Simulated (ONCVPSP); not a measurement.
**How the qcut of the d channel shapes an ONCV potential for Zn**

Aim: generate and test one potential in full, then change the qcut of the d channel and see what happens to hardness, ghosts and transferability.

The numbers are computed with ONCVPSP 4.0.1 (PBE, scalar-relativistic, spin-unpolarised reference atom).

### 1 The design

The settings as typed:

```json
{
 "element": "zinc (Zn, Z = 30)",
 "type": "optimised norm-conserving Vanderbilt (ONCV)",
 "frozen core": "[Ne]",
 "valence charge": "20",
 "reference configuration": "3s2 3p6 3d10 4s2",
 "partial waves": "3s+4s: rc 1.10 bohr, ncon 4, nbas 9, qcut 13.3 1/bohr, 2 projectors; 3p: rc 0.65 bohr, ncon 3, nbas 7, qcut 11 1/bohr, 1 projector; 3d: rc 0.95 bohr, ncon 3, nbas 8, qcut 13.7 1/bohr, 2 projectors, debl 1.7 Ha",
 "local potential": "polynomial inside 0.40 bohr (lpopt 5, dvloc0 4 Ha)",
 "core correction": "Teter function, fcfact 5, rcfact 1.8"
}
```

An earlier all-electron run gives the scale for the radii.

All-electron outer shells of the reference configuration (PBE, scalar-relativistic, ld1.x):

```json
{"shell": "2p", "level (eV)": "-1004.03", "outermost node (bohr)": "–", "outermost maximum (bohr)": "0.15"}
{"shell": "3s", "level (eV)": "-129.23", "outermost node (bohr)": "0.28", "outermost maximum (bohr)": "0.59"}
{"shell": "3p", "level (eV)": "-83.40", "outermost node (bohr)": "0.25", "outermost maximum (bohr)": "0.59"}
{"shell": "3d", "level (eV)": "-10.14", "outermost node (bohr)": "–", "outermost maximum (bohr)": "0.57"}
{"shell": "4s", "level (eV)": "-5.98", "outermost node (bohr)": "0.85", "outermost maximum (bohr)": "2.09"}
{"shell": "4p", "level (eV)": "-1.12", "outermost node (bohr)": "0.92", "outermost maximum (bohr)": "3.08"}
```

### 2 Generation of the first potential

The input, Zn.dat:

```
# ATOM AND REFERENCE CONFIGURATION
# atsym  z   nc   nv     iexc    psfile
  Zn 30.00    3    4        4      upf
#
#   n    l    f
    1    0    2.00
    2    0    2.00
    2    1    6.00
    3    0    2.00
    3    1    6.00
    3    2   10.00
    4    0    2.00
#
# PSEUDOPOTENTIAL AND OPTIMIZATION
# lmax
    2
#
#   l,   rc,      ep,       ncon, nbas, qcut
    0    1.10    0.00    4    9   13.30
    1    0.65    0.00    3    7   11.00
    2    0.95    0.00    3    8   13.70
#
# LOCAL POTENTIAL
# lloc, lpopt,  rc(5),   dvloc0
    4    5    0.40    4.00
#
# VANDERBILT-KLEINMAN-BYLANDER PROJECTORs
# l, nproj, debl
    0    2    2.20
    1    1    3.20
    2    2    1.70
#
# MODEL CORE CHARGE
# icmod, fcfact, rcfact
    3    5.00    1.80
#
# LOG DERIVATIVE ANALYSIS
# epsh1, epsh2, depsh
   -6.00    5.00    0.04
#
# OUTPUT GRID
# rlmax, drl
    6.00    0.01
#
# TEST CONFIGURATIONS
# ncnf
    4
# nvcnf
#   n    l    f
    4
    3    0    2.00
    3    1    6.00
    3    2   10.00
    4    0    1.00
#
    4
    3    0    2.00
    3    1    6.00
    3    2   10.00
    4    0    0.00
#
    4
    3    0    2.00
    3    1    6.00
    3    2    9.00
    4    0    0.00
#
    4
    3    0    2.00
    3    1    5.00
    3    2   10.00
    4    0    2.00
#
```

On the command line:

```
$ oncvpsp.x < Zn.dat > Zn.out
```

Output in Zn.out (without the consistency checks and plot data):

```text
ONCVPSP  (Optimized Norm-Conservinng Vanderbilt PSeudopotential)
scalar-relativistic version 4.0.1

#   n    l    f        energy (Ha)
    1    0    2.00    -3.5006446E+02
    2    0    2.00    -4.2567923E+01
    2    1    6.00    -3.6897366E+01
    3    0    2.00    -4.7492011E+00
    3    1    6.00    -3.0649849E+00
    3    2   10.00    -3.7265387E-01
    4    0    2.00    -2.1971926E-01

Reference configufation results
  iterations    29
  all-electron total energy (Ha)   -1.79601874D+03

Begin loop to  construct optimized pseudo wave functions
and semi-local pseudopoentials for all angular momenta

Calculating optimized projector #   1

 for l=   0

    Fraction of norm inside rc  0.935030
    Optimizing pswf for qcut=  13.30 a_B^-1,  ecut=  88.38 Ha
    Residual kinetic energy error=  4.81D-08 Ha

    Energy error per electron        Cutoff
         Ha          eV             Ha
         0.01000     0.27211       41.80
         0.00100     0.02721       54.97
         0.00010     0.00272       65.35
         0.00001     0.00027       73.47

Calculating optimized projector #   2

 for l=   0

    Fraction of norm inside rc  0.032367
    Optimizing pswf for qcut=  13.30 a_B^-1,  ecut=  88.38 Ha
    Residual kinetic energy error=  2.95D-08 Ha

    Energy error per electron        Cutoff
         Ha          eV             Ha
         0.01000     0.27211       24.98
         0.00100     0.02721       45.13
         0.00010     0.00272       58.76
         0.00001     0.00027       69.42

Calculating optimized projector #   1

 for l=   1

    Fraction of norm inside rc  0.464748
    Optimizing pswf for qcut=  11.03 a_B^-1,  ecut=  60.82 Ha
    Residual kinetic energy error=  2.03D-03 Ha

    Energy error per electron        Cutoff
         Ha          eV             Ha
         0.01000     0.27211       36.73
         0.00100     0.02721      125.65
         0.00010     0.00272      390.14

   Wellstate for l =  2  n =  4
     eigenvalue =   1.3273
     asymptotic potential =   1.8273
     half-point radius =  2.5391

Calculating optimized projector #   1

 for l=   2

    Fraction of norm inside rc  0.639792
    Optimizing pswf for qcut=  13.68 a_B^-1,  ecut=  93.58 Ha
    Residual kinetic energy error=  1.43D-04 Ha

    Energy error per electron        Cutoff
         Ha          eV             Ha
         0.01000     0.27211       72.10
         0.00100     0.02721       83.89
         0.00010     0.00272      108.84
         0.00001     0.00027      384.95

Calculating optimized projector #   2

 for l=   2

    Fraction of norm inside rc  0.098083
    Optimizing pswf for qcut=  13.68 a_B^-1,  ecut=  93.58 Ha
    Residual kinetic energy error=  7.39D-05 Ha

    Energy error per electron        Cutoff
         Ha          eV             Ha
         0.01000     0.27211       67.21
         0.00100     0.02721       81.17
         0.00010     0.00272       92.13
         0.00001     0.00027      164.19

Construct Vanderbilt / Kleinmman-Bylander projectors

B matrix Hermiticity error, ll=   0
   1   2    5.5777E-04

  Orthonormal projector coefficients  4.2414E+01  3.6733E+00

B matrix Hermiticity error, ll=   2
   1   2    2.6881E-04

  Orthonormal projector coefficients -1.4435E+01 -8.1792E+00

Model core correction analysis
  based on d2Exc/dn_idn_j

d2excae - all-electron derivatives

   -4.422430D-02   -4.108143D-02   -3.009841D-02   -1.791750D-03
   -4.108160D-02   -3.956075D-02   -2.971718D-02   -2.123797D-03
   -3.009875D-02   -2.971738D-02   -2.747084D-02   -6.134413D-03
   -1.791628D-03   -2.123548D-03   -6.133193D-03   -3.284590D-02

d2excps - pseudofunction derivatives with no core correction

   -4.756476D-02   -4.202857D-02   -3.270437D-02   -2.106567D-03
   -4.202917D-02   -4.010736D-02   -3.263435D-02   -2.213221D-03
   -3.270490D-02   -3.263449D-02   -2.906941D-02   -6.201518D-03
   -2.106256D-03   -2.212973D-03   -6.200300D-03   -3.286972D-02

rms 2nd derivative error    1.707228E-03

rmatch, rhocmatch    0.3383   86.1729

Teter function model core charge with specified parameters

d2excps - pseudofunction derivatives with core correction

   -3.551244D-02   -3.459970D-02   -2.825624D-02   -1.420479D-03
   -3.459970D-02   -3.432975D-02   -2.872213D-02   -1.800242D-03
   -2.825633D-02   -2.872222D-02   -2.615829D-02   -5.960085D-03
   -1.420334D-03   -1.799980D-03   -5.958863D-03   -3.283040D-02

rms 2nd derivative error    3.520700E-03

Pseudoatom total energy -225.797223

Diagnostic tests using Vanderbilt-Kleinman-Bylander pseudopotentials
  1 or more projectors used as specified by nproj input data

   l    rcore       rmatch      e in        delta e   norm test  slope test

   0   1.1058621   1.1394384  -4.7492011   0.0000034   1.0002414   1.0002270
   0   1.1058621   1.1394384  -0.2197193   0.0000085   1.0000638   1.0000544

   1   0.6532489   0.6730829  -3.0649849   0.0001132   1.0000104   1.0003834

   2   0.9522510   0.9811634  -0.3726539  -0.0002336   1.0000991   0.9998437
   2   0.9522510   0.9811634   1.3273461  -0.0000604   1.0003485   1.0003485

 Testing for bound ghosts
   n   l    E NL Schr. Eq   E Basis Diag.   E Cutoff

   1   0       -4.749198       -4.749192    286.44
   2   0       -0.219711        0.019854    286.44

   2   1       -3.064872       -3.041976    359.48

   3   2       -0.372887       -0.354065    379.65

 Testing for highly-localized positive-energy ghosts
       l    <radius>/rc     E Basis Diag.   E Cutoff

       0        0.256194        7.917633    286.44  WARNING - GHOST(+)

Test configuration 0

   n   l     f        eae           eps        diff
   1   0  2.0000 -350.06445616
   2   0  2.0000  -42.56792348
   2   1  6.0000  -36.89736575
   3   0  2.0000   -4.74920109   -4.74919767    3.42D-06
   3   1  6.0000   -3.06498485   -3.06487164    1.13D-04
   3   2 10.0000   -0.37265387   -0.37288747   -2.34D-04
   4   0  2.0000   -0.21971926   -0.21971080    8.46D-06

    Total energies and differences
      AE_ref= -1.79601874D+03  AE_tst= -1.79601874D+03  dif=  0.00D+00
      PS_ref= -2.25797223D+02  PS_tst= -2.25797223D+02  dif= -7.11D-13
      PSP excitation error=  7.11D-13

Test configuration 1

   n   l     f        eae           eps        diff
   1   0  2.0000 -350.42135238
   2   0  2.0000  -42.91734076
   2   1  6.0000  -37.24740084
   3   0  2.0000   -5.10449800   -5.10444383    5.42D-05
   3   1  6.0000   -3.42081080   -3.42062218    1.89D-04
   3   2 10.0000   -0.72618666   -0.72643160   -2.45D-04
   4   0  1.0000   -0.51441851   -0.51438677    3.17D-05

    Total energies and differences
      AE_ref= -1.79601874D+03  AE_tst= -1.79565534D+03  dif=  3.63D-01
      PS_ref= -2.25797223D+02  PS_tst= -2.25431524D+02  dif=  3.66D-01
      PSP excitation error= -2.30D-03

Test configuration 2

   n   l     f        eae           eps        diff
   1   0  2.0000 -350.83756540
   2   0  2.0000  -43.32207430
   2   1  6.0000  -37.65307431
   3   0  2.0000   -5.51656336   -5.51631516    2.48D-04
   3   1  6.0000   -3.83325218   -3.83276750    4.85D-04
   3   2 10.0000   -1.13393886   -1.13455684   -6.18D-04

    Total energies and differences
      AE_ref= -1.79601874D+03  AE_tst= -1.79497759D+03  dif=  1.04D+00
      PS_ref= -2.25797223D+02  PS_tst= -2.24756092D+02  dif=  1.04D+00
      PSP excitation error=  2.32D-05

Test configuration 3

   n   l     f        eae           eps        diff
   1   0  2.0000 -351.62881192
   2   0  2.0000  -44.13272502
   2   1  6.0000  -38.46184034
   3   0  2.0000   -6.28704514   -6.28830292   -1.26D-03
   3   1  6.0000   -4.59603184   -4.59654920   -5.17D-04
   3   2  9.0000   -1.86385530   -1.86384549    9.81D-06

    Total energies and differences
      AE_ref= -1.79601874D+03  AE_tst= -1.79348800D+03  dif=  2.53D+00
      PS_ref= -2.25797223D+02  PS_tst= -2.23265931D+02  dif=  2.53D+00
      PSP excitation error= -5.51D-04

Test configuration 4

   n   l     f        eae           eps        diff
   1   0  2.0000 -350.91284551
   2   0  2.0000  -43.29266520
   2   1  6.0000  -37.63545414
   3   0  2.0000   -5.41629213   -5.41839026   -2.10D-03
   3   1  5.0000   -3.72554651   -3.72484570    7.01D-04
   3   2 10.0000   -0.99578814   -0.99712133   -1.33D-03
   4   0  2.0000   -0.58742973   -0.58733705    9.27D-05

    Total energies and differences
      AE_ref= -1.79601874D+03  AE_tst= -1.79263663D+03  dif=  3.38D+00
      PS_ref= -2.25797223D+02  PS_tst= -2.22414294D+02  dif=  3.38D+00
      PSP excitation error= -8.12D-04
```

Wall time 2.6 s (1 thread, shared host).

All-electron and pseudo partial waves u(r) = r·R(r), from the program's wave files:

```csv
r (bohr),3d AE,3d PS,3p AE,3p PS
0.055,0.0307,0.0050,-0.3999,0.0299
0.110,0.1500,0.0377,-0.6688,0.1147
0.165,0.3255,0.1174,-0.5551,0.2450
0.220,0.5116,0.2497,-0.2161,0.4088
0.275,0.6788,0.4252,0.1875,0.5917
0.330,0.8141,0.6222,0.5596,0.7757
0.385,0.9144,0.8136,0.8570,0.9430
0.440,0.9818,0.9736,1.0687,1.0815
0.495,1.0203,1.0841,1.1998,1.1863
0.550,1.0352,1.1390,1.2637,1.2526
0.605,1.0322,1.1442,1.2758,1.2737
0.660,1.0158,1.1121,1.2499,1.2499
0.715,0.9899,1.0584,1.1978,1.1978
0.770,0.9577,0.9969,1.1291,1.1292
0.825,0.9215,0.9378,1.0509,1.0509
0.880,0.8829,0.8864,0.9684,0.9684
0.935,0.8432,0.8432,0.8853,0.8853
0.990,0.8035,0.8034,0.8041,0.8042
1.045,0.7642,0.7641,0.7266,0.7267
1.100,0.7258,0.7257,0.6537,0.6538
1.155,0.6887,0.6886,0.5861,0.5861
1.210,0.6529,0.6528,0.5238,0.5239
1.265,0.6188,0.6187,0.4670,0.4671
1.320,0.5862,0.5861,0.4155,0.4155
1.375,0.5551,0.5550,0.3689,0.3689
1.430,0.5257,0.5256,0.3270,0.3270
```

Densities times 4π (e/bohr³); a dash where the program caps the true core:

```csv
r (bohr),pseudo valence,true core,model core
0.055,14.31,–,419.8
0.165,31.67,–,341.1
0.275,66.1,262.7,223.1
0.385,94.98,36.85,115.2
0.495,94.8,4.691,45.31
0.605,71.46,0.5772,12.65
0.715,44.5,0.07019,2.15
0.825,25.88,0.008566,0.1355
0.935,15.21,0.001048,0.001767
1.045,9.16,0.0001301,0.008035
1.155,5.654,1.629e-05,0.0009236
1.265,3.612,2.058e-06,0.0001899
1.375,2.399,2.294e-07,0.0003366
```

### 3 The configuration tests of the same run

Excitation and ionisation energies from 3s2 3p6 3d10 4s2, with the error of the potential.

```csv
valence configuration,charge,ΔE all-electron (eV),error AE − PS (meV)
3s2 3p6 3d10 4s1,+1,9.889,-63
3s2 3p6 3d10 4s0,+2,28.331,+0.6
3s2 3p6 3d9 4s0,+3,68.865,-15
3s2 3p5 3d10 4s2,+1,92.032,-22
```

### 4 Does it scatter like the atom?

Taken from the files of the generation run. The phase is arctan(r·R′/R) of the radial function R, unwrapped, with energies in Ha. A pole is an energy at which the radial function vanishes at the test radius. The pseudo phase is shifted by a multiple of π to meet the all-electron one at the reference energy. Levels narrower than the energy grid can be missing from the poles. The last column is the largest difference on the grid between −0.5 and +0.5 Ha.

```tsv
channel	radius (bohr)	reference (Ha)	poles AE	poles PS	window around the reference with phases within 0.05 rad (Ha)	largest difference near zero (rad)
s	1.12	-0.22	-3.78	-3.78	the whole range	0.000
p	0.66	-3.06	none	none	the whole range	0.005
d	0.96	-0.37	1.93	1.93	the whole range	0.000
```

Phases (rad) along the scan:

```csv
E (Ha),p AE,p PS,d AE,d PS
-5.96,-0.379,-0.388,1.107,1.107
-5.40,-0.517,-0.523,1.065,1.064
-4.84,-0.643,-0.646,1.011,1.010
-4.28,-0.754,-0.756,0.938,0.937
-3.72,-0.852,-0.852,0.837,0.836
-3.16,-0.937,-0.936,0.687,0.686
-2.60,-1.010,-1.010,0.455,0.455
-2.04,-1.073,-1.074,0.097,0.096
-1.48,-1.128,-1.129,-0.367,-0.367
-0.92,-1.177,-1.179,-0.789,-0.789
-0.36,-1.219,-1.222,-1.080,-1.080
0.20,-1.257,-1.261,-1.269,-1.269
0.76,-1.290,-1.296,-1.397,-1.397
1.32,-1.320,-1.327,-1.491,-1.491
1.88,-1.347,-1.355,-1.565,-1.565
2.44,-1.372,-1.382,-1.628,-1.628
3.00,-1.394,-1.406,-1.685,-1.686
3.56,-1.415,-1.428,-1.741,-1.741
4.12,-1.434,-1.450,-1.798,-1.798
4.68,-1.452,-1.470,-1.860,-1.861
```

### 5 Plane-wave cutoff and ghosts

From the same output: the cutoffs (Ha) at which the residual kinetic energy of the hardest occupied pseudo-wave falls to 1 and 0.1 mHa per electron are 126 Ha and 390 Ha.

The program's own ghost test: no bound ghost flagged; GHOST(+) flagged for s at 215.4 eV.

Cutoff (Ha) at which the first wave of each channel reaches a given error (Ha per electron):

```csv
error,s,p,d
1.0e-02,41.8,36.7,72.1
3.2e-03,48.8,43.6,78.8
1.0e-03,55.0,125.7,83.9
3.2e-04,60.8,332.4,89.1
1.0e-04,65.3,390.1,108.8
3.2e-05,69.6,537.6,276.9
```

(Part 1 of 2 ends here.)
